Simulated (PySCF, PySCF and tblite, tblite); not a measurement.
# C₃H₁₂Si₃: a path driven as ring inversion, and NMR exchange

How fast is ring inversion in C₃H₁₂Si₃ (`C1[SiH2]C[SiH2]C[SiH2]1`), and when do the exchanging lines merge?

Programs: PySCF 2.14.0 with density-fitted response routines of our own, and tblite 0.8.0. All values are computed, except where a source is named. Atoms count from 0 throughout.

## 1. The starting structure

18 atoms, charge 0, multiplicity 1; geometry from: force field or distance geometry start.

Bonds of the start (Å): C0–H6 1.10, C0–H7 1.10, C0–Si1 1.85, C0–Si5 1.85, C2–H10 1.09, C2–H11 1.10, C2–Si3 1.84, C4–H14 1.10, C4–H15 1.09, C4–Si5 1.85, Si1–C2 1.86, Si1–H8 1.47, Si1–H9 1.50, Si3–C4 1.85, Si3–H12 1.50, Si3–H13 1.49, Si5–H16 1.47, Si5–H17 1.49.

## 2. GFN2-xTB relaxation, start minimum

Job settings and geometry (Å):

```
{"job": {"xc": "GFN2-xTB", "basis": "xTB", "kind": "relax"}, "charge": 0, "multiplicity": 1}
C     -1.753400     0.438200    -0.093900
Si    -0.477500     1.531300     0.670800
C      1.194000     1.368400    -0.134100
Si     1.688300    -0.399200     0.001700
C      0.481300    -1.568100    -0.781700
Si    -1.154000    -1.303900     0.050300
H     -1.912100     0.713200    -1.147100
H     -2.717100     0.562500     0.421100
H     -0.914500     2.932300     0.555100
H     -0.369600     1.255900     2.140700
H      1.915200     2.022200     0.345300
H      1.121100     1.666500    -1.187400
H      1.899800    -0.772300     1.442300
H      3.005400    -0.572000    -0.664600
H      0.397600    -1.350700    -1.858900
H      0.809200    -2.603100    -0.667200
H     -2.145300    -2.194100    -0.581100
H     -1.077200    -1.720800     1.477100
```

Started as:

```console
OMP_NUM_THREADS=1 python ens_run.py task.json out
```

This one command runs the whole study; its stages follow in the order run.

The log of the run:

```text
step      E/eV     max force
  0    -481.47237    2.302
  1    -481.63279    0.961
  2    -481.68259    0.544
  3    -481.71409    0.531
  4    -481.74586    0.425
  5    -481.76217    0.281
  6    -481.76818    0.143
  7    -481.77067    0.154
  8    -481.77350    0.153
  9    -481.77705    0.155
 10    -481.77962    0.103
 11    -481.78094    0.099
 12    -481.78201    0.108
 13    -481.78358    0.111
 14    -481.78538    0.099
 15    -481.78666    0.067
 16    -481.78730    0.056
 17    -481.78775    0.051
 18    -481.78827    0.058
 19    -481.78896    0.061
 20    -481.78986    0.077
 21    -481.79106    0.085
 22    -481.79250    0.081
 23    -481.79370    0.067
 24    -481.79431    0.040
 25    -481.79454    0.027
 26    -481.79464    0.020
 27    -481.79471    0.019
 28    -481.79478    0.020
 29    -481.79487    0.026
 30    -481.79498    0.034
 31    -481.79513    0.038
 32    -481.79529    0.031
 33    -481.79542    0.025
 34    -481.79553    0.029
 35    -481.79569    0.039
 36    -481.79594    0.045
 37    -481.79623    0.037
 38    -481.79642    0.025
 39    -481.79651    0.023
 40    -481.79656    0.019
 41    -481.79660    0.016
 42    -481.79662    0.007
 43    -481.79662    0.005
 44    -481.79663    0.005
 45    -481.79663    0.006
 46    -481.79664    0.006
 47    -481.79664    0.004
 48    -481.79664    0.002
```

Relaxing gained 0.324 eV and moved the atoms by 0.11 Å on average (rms).

## 3. Relaxed scan, ring torsion 4 driven

Job settings and geometry (Å):

```
{"job": {"xc": "GFN2-xTB", "basis": "xTB", "coordinate": [["t", [3, 4, 5, 0], 1.0]], "kind": "drive"}, "charge": 0, "multiplicity": 1}
C     -1.757564     0.432119    -0.051199
Si    -0.508070     1.643597     0.710339
C      1.189126     1.361679    -0.095111
Si     1.810113    -0.431448    -0.006883
C      0.485836    -1.576321    -0.744865
Si    -1.234988    -1.392169     0.038571
H     -1.922639     0.702418    -1.094404
H     -2.719260     0.553008     0.444524
H     -0.947880     3.031407     0.478112
H     -0.419119     1.425456     2.161002
H      1.920803     2.016821     0.374633
H      1.140121     1.668429    -1.140111
H      2.072338    -0.803200     1.390628
H      3.067379    -0.564736    -0.765265
H      0.409548    -1.385357    -1.815498
H      0.813249    -2.610100    -0.648214
H     -2.208774    -2.228221    -0.686790
H     -1.198978    -1.837064     1.438875
```

The log of the run:

```text
point  coordinate     E/eV
  0     41.200     -481.77649
  1     27.600     -481.73453
  2     14.000     -481.68925
  3      0.200     -481.65759
  4    -13.700     -481.64986
  5    -27.500     -481.66612
  6    -41.100     -481.69550
  7    -54.600     -481.72156
```

The highest point is number 4, 2.9 kcal/mol above the first.

## 4. Relaxed scan, ring torsion 1 driven

Job settings and geometry (Å):

```
{"job": {"xc": "GFN2-xTB", "basis": "xTB", "coordinate": [["t", [0, 1, 2, 3], 1.0]], "kind": "drive"}, "charge": 0, "multiplicity": 1}
C     -1.808994     0.387431     0.238872
Si    -0.430491     1.555017     0.839235
C      1.076916     1.356592    -0.297115
Si     1.842883    -0.385260    -0.285296
C      0.496071    -1.675290     0.089785
Si    -1.222551    -1.228551    -0.581009
H     -2.446068     0.918702    -0.467052
H     -2.450107     0.149195     1.086465
H     -0.909695     2.947771     0.820347
H     -0.058094     1.223428     2.223505
H      1.837252     2.087704    -0.028941
H      0.775145     1.598291    -1.316134
H      2.899048    -0.461457     0.737317
H      2.454606    -0.666840    -1.594228
H      0.802617    -2.642647    -0.303779
H      0.423574    -1.800124     1.170127
H     -1.154344    -1.055692    -2.040744
H     -2.180455    -2.311140    -0.296924
```

The log of the run:

```text
point  coordinate     E/eV
  0    -48.000     -481.70985
  1    -33.400     -481.67720
  2    -18.700     -481.65272
  3     -3.800     -481.65293
  4     11.000     -481.68182
  5     25.700     -481.72866
  6     40.200     -481.77450
  7     54.400     -481.79499
```

The highest point is number 2, 1.3 kcal/mol above the first.

## 5. Nudged elastic band, leg 1

Job settings and geometry (Å):

```
{"job": {"xc": "GFN2-xTB", "basis": "xTB", "kind": "neb"}, "charge": 0, "multiplicity": 1}
C     -1.757564     0.432119    -0.051199
Si    -0.508070     1.643597     0.710339
C      1.189126     1.361679    -0.095111
Si     1.810113    -0.431448    -0.006883
C      0.485836    -1.576321    -0.744865
Si    -1.234988    -1.392169     0.038571
H     -1.922639     0.702418    -1.094404
H     -2.719260     0.553008     0.444524
H     -0.947880     3.031407     0.478112
H     -0.419119     1.425456     2.161002
H      1.920803     2.016821     0.374633
H      1.140121     1.668429    -1.140111
H      2.072338    -0.803200     1.390628
H      3.067379    -0.564736    -0.765265
H      0.409548    -1.385357    -1.815498
H      0.813249    -2.610100    -0.648214
H     -2.208774    -2.228221    -0.686790
H     -1.198978    -1.837064     1.438875
```

The log of the run:

```text
image   E - E0 / eV
  0       0.0000
  1       0.0327
  2       0.0988
  3       0.1416
  4       0.1401
  5       0.0982
  6       0.0696
```

The highest point is number 3, 3.3 kcal/mol above the first.

## 6. Saddle search, leg 1

Job settings and geometry (Å):

```
{"job": {"xc": "GFN2-xTB", "basis": "xTB", "kind": "saddle"}, "charge": 0, "multiplicity": 1}
C     -1.781724     0.479559     0.087705
Si    -0.449601     1.615643     0.820399
C      1.118077     1.399085    -0.222921
Si     1.860658    -0.344344    -0.131971
C      0.559506    -1.718537    -0.359040
Si    -1.307271    -1.330463    -0.272139
H     -2.136440     0.934124    -0.836375
H     -2.640462     0.473174     0.756132
H     -0.901708     3.016666     0.761323
H     -0.191442     1.279539     2.226950
H      1.874837     2.109996     0.103750
H      0.894167     1.651926    -1.258849
H      2.505036    -0.496239     1.182409
H      2.904281    -0.488288    -1.162875
H      0.750955    -2.212964    -1.310598
H      0.763300    -2.476701     0.396049
H     -1.920413    -1.715944    -1.556346
H     -1.901757    -2.176233     0.776397
```

The log of the run:

```text
step      E/eV     max force
  0    -481.65500   0.0344
  1    -481.65357   0.0564
  2    -481.65057   0.1317
  3    -481.65290   0.0229
  4    -481.65214   0.0434
  5    -481.65208   0.0489
  6    -481.65249   0.0107
  7    -481.65271   0.0387
  8    -481.65264   0.0042
lowest wavenumbers (cm-1): -105.0 23.5 138.6 204.7 209.8 305.8
```

Point group C1; 1 imaginary mode, 105i cm⁻¹, carried by C4, H15, H14, Si5. Steps downhill from it reached both ends.

## 7. Nudged elastic band, leg 2

Job settings and geometry (Å):

```
{"job": {"xc": "GFN2-xTB", "basis": "xTB", "kind": "neb"}, "charge": 0, "multiplicity": 1}
C     -1.808994     0.387431     0.238872
Si    -0.430491     1.555017     0.839235
C      1.076916     1.356592    -0.297115
Si     1.842883    -0.385260    -0.285296
C      0.496071    -1.675290     0.089785
Si    -1.222551    -1.228551    -0.581009
H     -2.446068     0.918702    -0.467052
H     -2.450107     0.149195     1.086465
H     -0.909695     2.947771     0.820347
H     -0.058094     1.223428     2.223505
H      1.837252     2.087704    -0.028941
H      0.775145     1.598291    -1.316134
H      2.899048    -0.461457     0.737317
H      2.454606    -0.666840    -1.594228
H      0.802617    -2.642647    -0.303779
H      0.423574    -1.800124     1.170127
H     -1.154344    -1.055692    -2.040744
H     -2.180455    -2.311140    -0.296924
```

The log of the run:

```text
image   E - E0 / eV
  0       0.0000
  1       0.0282
  2       0.0737
  3       0.0711
  4       0.0161
  5      -0.0475
  6      -0.0695
```

The highest point is number 2, 1.7 kcal/mol above the first.

## 8. Saddle search, leg 2

Job settings and geometry (Å):

```
{"job": {"xc": "GFN2-xTB", "basis": "xTB", "kind": "saddle"}, "charge": 0, "multiplicity": 1}
C     -1.811637     0.293888     0.332120
Si    -0.528702     1.672572     0.632990
C      1.227874     1.354970    -0.037710
Si     1.817266    -0.420640    -0.402717
C      0.498153    -1.706934     0.053336
Si    -1.238123    -1.273773    -0.573484
H     -2.666997     0.706043    -0.199301
H     -2.193883    -0.001144     1.308452
H     -1.025209     2.937014     0.061815
H     -0.423002     1.857116     2.091206
H      1.918618     1.793077     0.682032
H      1.361233     1.939656    -0.947016
H      3.048538    -0.701085     0.357158
H      2.142984    -0.542741    -1.833403
H      0.800361    -2.676586    -0.337458
H      0.468070    -1.813853     1.137270
H     -1.219213    -1.040904    -2.024215
H     -2.176331    -2.376678    -0.301075
```

The log of the run:

```text
step      E/eV     max force
  0    -481.65340   0.0382
  1    -481.65304   0.0532
  2    -481.65050   0.1089
  3    -481.65241   0.0252
  4    -481.65147   0.0294
  5    -481.65108   0.0362
  6    -481.65139   0.0199
  7    -481.65180   0.0444
  8    -481.65162   0.0044
lowest wavenumbers (cm-1): -105.3 20.1 138.3 204.6 210.2 305.5
```

Point group C1; 1 imaginary mode, 105i cm⁻¹, carried by C2, H11, H10, Si1. Steps downhill from it reached both ends.

## 9. Shieldings, start: PBE0/pcSseg-1

Job settings and geometry (Å):

```
{"job": {"kind": "nmr", "xc": "PBE0", "basis": "pcSseg-1", "pop": false}, "charge": 0, "multiplicity": 1}
C     -1.757564     0.432119    -0.051199
Si    -0.508070     1.643597     0.710339
C      1.189126     1.361679    -0.095111
Si     1.810113    -0.431448    -0.006883
C      0.485836    -1.576321    -0.744865
Si    -1.234988    -1.392169     0.038571
H     -1.922639     0.702418    -1.094404
H     -2.719260     0.553008     0.444524
H     -0.947880     3.031407     0.478112
H     -0.419119     1.425456     2.161002
H      1.920803     2.016821     0.374633
H      1.140121     1.668429    -1.140111
H      2.072338    -0.803200     1.390628
H      3.067379    -0.564736    -0.765265
H      0.409548    -1.385357    -1.815498
H      0.813249    -2.610100    -0.648214
H     -2.208774    -2.228221    -0.686790
H     -1.198978    -1.837064     1.438875
```

The log of the run:

```text
coarse grid: 15576 points
cycle   1  E = -989.3898288974  dE =  2.063e-01  |g| = 5.329e-01  |ddm| = 3.776e+00
cycle   2  E = -989.3563346336  dE =  3.349e-02  |g| = 6.255e-01  |ddm| = 9.646e-01
cycle   3  E = -989.4595601238  dE = -1.032e-01  |g| = 4.953e-02  |ddm| = 6.106e-01
cycle   4  E = -989.4602683245  dE = -7.082e-04  |g| = 1.320e-02  |ddm| = 8.301e-02
cycle   5  E = -989.4603137568  dE = -4.543e-05  |g| = 1.680e-03  |ddm| = 1.758e-02
cycle   6  E = -989.4603147427  dE = -9.860e-07  |g| = 4.604e-04  |ddm| = 3.383e-03
final grid: 133872 points
cycle   7  E = -989.4941926569  dE = -2.055e-05  |g| = 7.070e-03  |ddm| = 2.058e-02
cycle   8  E = -989.4941841736  dE =  8.483e-06  |g| = 9.009e-03  |ddm| = 1.425e-02
cycle   9  E = -989.4942055323  dE = -2.136e-05  |g| = 3.304e-04  |ddm| = 8.246e-03
cycle  10  E = -989.4942055556  dE = -2.332e-08  |g| = 8.296e-05  |ddm| = 5.096e-04
cycle  11  E = -989.4942055576  dE = -1.954e-09  |g| = 2.225e-05  |ddm| = 1.233e-04
cycle  12  E = -989.4942055576  dE = -9.049e-11  |g| = 3.463e-06  |ddm| = 2.848e-05
converged SCF energy = -989.4942055576

GIAO shielding tensors (ppm)
atom      isotropic    diamagn.    paramagn.     s11        s22        s33       span
  0 C      195.513     257.862     -62.349    186.772    192.345    207.422     20.649
  1 Si     392.385     880.309    -487.924    363.722    383.552    429.880     66.159
  2 C      195.508     257.871     -62.364    186.783    192.300    207.440     20.656
  3 Si     392.361     880.307    -487.945    363.684    383.668    429.732     66.048
  4 C      195.505     257.862     -62.357    186.759    192.345    207.412     20.653
  5 Si     392.378     880.306    -487.927    363.745    383.508    429.883     66.138
  6 H       31.890      32.476      -0.586     28.085     28.669     38.916     10.832
  7 H       31.997      30.095       1.901     26.565     28.294     41.131     14.567
  8 H       26.996      28.882      -1.886     22.880     24.901     33.208     10.328
  9 H       27.330      29.652      -2.322     24.404     25.211     32.373      7.969
 10 H       31.996      30.098       1.898     26.563     28.293     41.131     14.567
 11 H       31.892      32.484      -0.592     28.091     28.671     38.913     10.822
 12 H       27.329      29.651      -2.322     24.403     25.211     32.372      7.969
 13 H       26.994      28.879      -1.885     22.878     24.899     33.207     10.328
 14 H       31.891      32.479      -0.588     28.086     28.673     38.915     10.829
 15 H       31.996      30.096       1.900     26.564     28.295     41.130     14.567
 16 H       26.996      28.880      -1.884     22.881     24.900     33.207     10.325
 17 H       27.328      29.647      -2.319     24.402     25.209     32.373      7.971
```

It took 20 s on 1 thread of Arm Neoverse V2, shared host; peak memory 0.86 GiB.

In short: HOMO -8.20 eV, LUMO 0.62 eV; dipole 0.89 D.

## 10. Shieldings, saddle of leg 2: PBE0/pcSseg-1

Job settings and geometry (Å):

```
{"job": {"kind": "nmr", "xc": "PBE0", "basis": "pcSseg-1", "pop": false}, "charge": 0, "multiplicity": 1}
C     -1.775366     0.251621     0.444606
Si    -0.548643     1.704626     0.572131
C      1.237167     1.346269     0.000551
Si     1.814524    -0.434681    -0.362999
C      0.479325    -1.731642     0.008737
Si    -1.244578    -1.236654    -0.606008
H     -2.724583     0.632331     0.071226
H     -1.981069    -0.108548     1.452754
H     -1.069390     2.824280    -0.231331
H     -0.504973     2.142520     1.979339
H      1.907958     1.772860     0.745520
H      1.412791     1.929549    -0.902891
H      3.018726    -0.736298     0.431155
H      2.174310    -0.537980    -1.787031
H      0.778109    -2.676980    -0.440235
H      0.433461    -1.907766     1.083263
H     -1.211609    -0.886438    -2.032739
H     -2.196159    -2.347069    -0.426050
```

The log of the run:

```text
coarse grid: 15576 points
cycle   1  E = -989.3850975375  dE =  1.946e-01  |g| = 5.295e-01  |ddm| = 3.775e+00
cycle   2  E = -989.3553019073  dE =  2.980e-02  |g| = 6.121e-01  |ddm| = 9.338e-01
cycle   3  E = -989.4537795856  dE = -9.848e-02  |g| = 4.796e-02  |ddm| = 5.827e-01
cycle   4  E = -989.4544307162  dE = -6.511e-04  |g| = 1.370e-02  |ddm| = 7.872e-02
cycle   5  E = -989.4544791371  dE = -4.842e-05  |g| = 2.286e-03  |ddm| = 1.855e-02
cycle   6  E = -989.4544805892  dE = -1.452e-06  |g| = 9.954e-04  |ddm| = 3.584e-03
final grid: 133872 points
cycle   7  E = -989.4874696599  dE = -2.140e-05  |g| = 6.936e-03  |ddm| = 2.067e-02
cycle   8  E = -989.4874616905  dE =  7.969e-06  |g| = 8.792e-03  |ddm| = 1.363e-02
cycle   9  E = -989.4874820715  dE = -2.038e-05  |g| = 2.746e-04  |ddm| = 7.931e-03
cycle  10  E = -989.4874820850  dE = -1.348e-08  |g| = 6.866e-05  |ddm| = 3.732e-04
cycle  11  E = -989.4874820862  dE = -1.194e-09  |g| = 2.916e-05  |ddm| = 1.084e-04
cycle  12  E = -989.4874820863  dE = -1.844e-10  |g| = 8.347e-06  |ddm| = 3.335e-05
converged SCF energy = -989.4874820863

GIAO shielding tensors (ppm)
atom      isotropic    diamagn.    paramagn.     s11        s22        s33       span
  0 C      199.372     257.599     -58.228    192.685    198.083    207.347     14.662
  1 Si     396.432     879.663    -483.231    350.067    405.106    434.123     84.056
  2 C      206.021     257.387     -51.366    199.548    204.863    213.651     14.103
  3 Si     394.102     879.774    -485.672    357.182    392.897    432.227     75.045
  4 C      196.802     257.906     -61.105    184.813    194.631    210.960     26.147
  5 Si     396.585     880.340    -483.755    377.947    382.657    429.151     51.204
  6 H       31.847      30.194       1.653     26.283     28.358     40.901     14.618
  7 H       31.749      31.851      -0.102     27.025     28.822     39.402     12.377
  8 H       27.204      28.938      -1.734     22.804     25.840     32.968     10.164
  9 H       27.181      29.064      -1.883     22.900     25.780     32.862      9.962
 10 H       31.744      30.443       1.301     25.913     28.754     40.564     14.651
 11 H       31.622      31.074       0.548     26.074     28.753     40.039     13.965
 12 H       27.064      28.744      -1.681     22.843     25.298     33.050     10.207
 13 H       27.261      29.230      -1.969     23.437     25.626     32.720      9.283
 14 H       32.006      30.075       1.932     26.575     28.238     41.206     14.631
 15 H       32.030      32.705      -0.675     28.175     28.893     39.022     10.848
 16 H       27.415      29.949      -2.534     24.670     25.147     32.427      7.757
 17 H       27.069      29.000      -1.931     23.137     24.772     33.298     10.161
```

Wall time 26 s (1 thread of Arm Neoverse V2, shared host); peak memory 0.86 GiB.

This run: HOMO -8.18 eV, LUMO 0.57 eV; dipole 0.44 D.

Orbitals, density, ELF and potential are computed afterwards from the orbital file.

Frontier orbitals at PBE0/pcSseg-1, with the share of their density that lies nearest to each atom:

```tsv
orbital	energy (eV)	lies on
HOMO	-8.18	C2, C4 about 17 % each; H12 14 %; Si5 8 %
LUMO	0.57	H10, H16 about 10 % each; Si1 8 %; H7, H9, H17 about 7 % each
```

ELF in a plane through or near 6 of the atoms.

Values, 10 rows by 14 columns:
```
0.00 0.00 0.00 0.00 0.00 0.00 0.00 0.00 0.00 0.00 0.00 0.00 0.00 0.00
0.00 0.00 0.00 0.00 0.00 0.00 0.00 0.00 0.00 0.00 0.00 0.00 0.00 0.00
0.00 0.00 0.00 0.01 0.07 0.14 0.06 0.10 0.81 0.55 0.01 0.00 0.00 0.00
0.00 0.00 0.00 0.03 0.32 0.15 0.09 0.74 0.92 0.63 0.02 0.01 0.00 0.00
0.00 0.00 0.01 0.09 0.58 0.29 0.17 0.71 0.92 0.35 0.71 0.80 0.20 0.00
0.00 0.00 0.20 0.88 0.35 0.42 0.45 0.13 0.64 0.34 0.41 0.55 0.09 0.00
0.00 0.00 0.01 0.08 0.26 0.53 0.08 0.93 0.19 0.68 0.07 0.01 0.00 0.00
0.00 0.00 0.00 0.01 0.79 1.00 0.88 0.29 0.91 1.00 0.65 0.00 0.00 0.00
0.00 0.00 0.00 0.01 0.90 1.00 0.92 0.01 0.02 0.06 0.00 0.00 0.00 0.00
0.00 0.00 0.00 0.00 0.00 0.00 0.00 0.00 0.00 0.00 0.00 0.00 0.00 0.00
```
The map spans 11.2 Å across and 11.1 Å up, centred on the molecule. Atoms in the plane (x, y in Å): C0 (-1.8, -0.3), Si1 (-1.1, 1.5), Si3 (1.9, 0.1), C4 (0.9, -1.5), H14 (1.6, -2.3), H17 (-1.3, -3.0).

log10 of the density (e/Å³) in the same plane.

Ten even steps from '0' (-4.0) to '9' (2.9):
```
0000000000000000000000000000
0000000000000000000000000000
0000000011111011110000000000
0000001122222222222100000000
0000011233333333443210000000
0000012344444445554321100000
0000112345565556654332211000
0000123345796556655433322100
0001123445555555555544432100
0001234556554444557655432110
0002234567654444556554432100
0001234555555555555443322100
0001123344555556655432211000
0000012334555555565432100000
0000012344555444555432100000
0000011234554433333321000000
0000001233443322222110000000
0000000122222211000000000000
0000000001111000000000000000
0000000000000000000000000000
```
The map spans 11.2 Å across and 11.1 Å up, centred on the molecule. Atoms in the plane (x, y in Å): C0 (-1.8, -0.3), Si1 (-1.1, 1.5), Si3 (1.9, 0.1), C4 (0.9, -1.5), H14 (1.6, -2.3), H17 (-1.3, -3.0).

On the surface of density 0.002 e/bohr³ the electrostatic potential runs from -0.14 to 0.97 V.

(Part 1 of 2 ends here.)
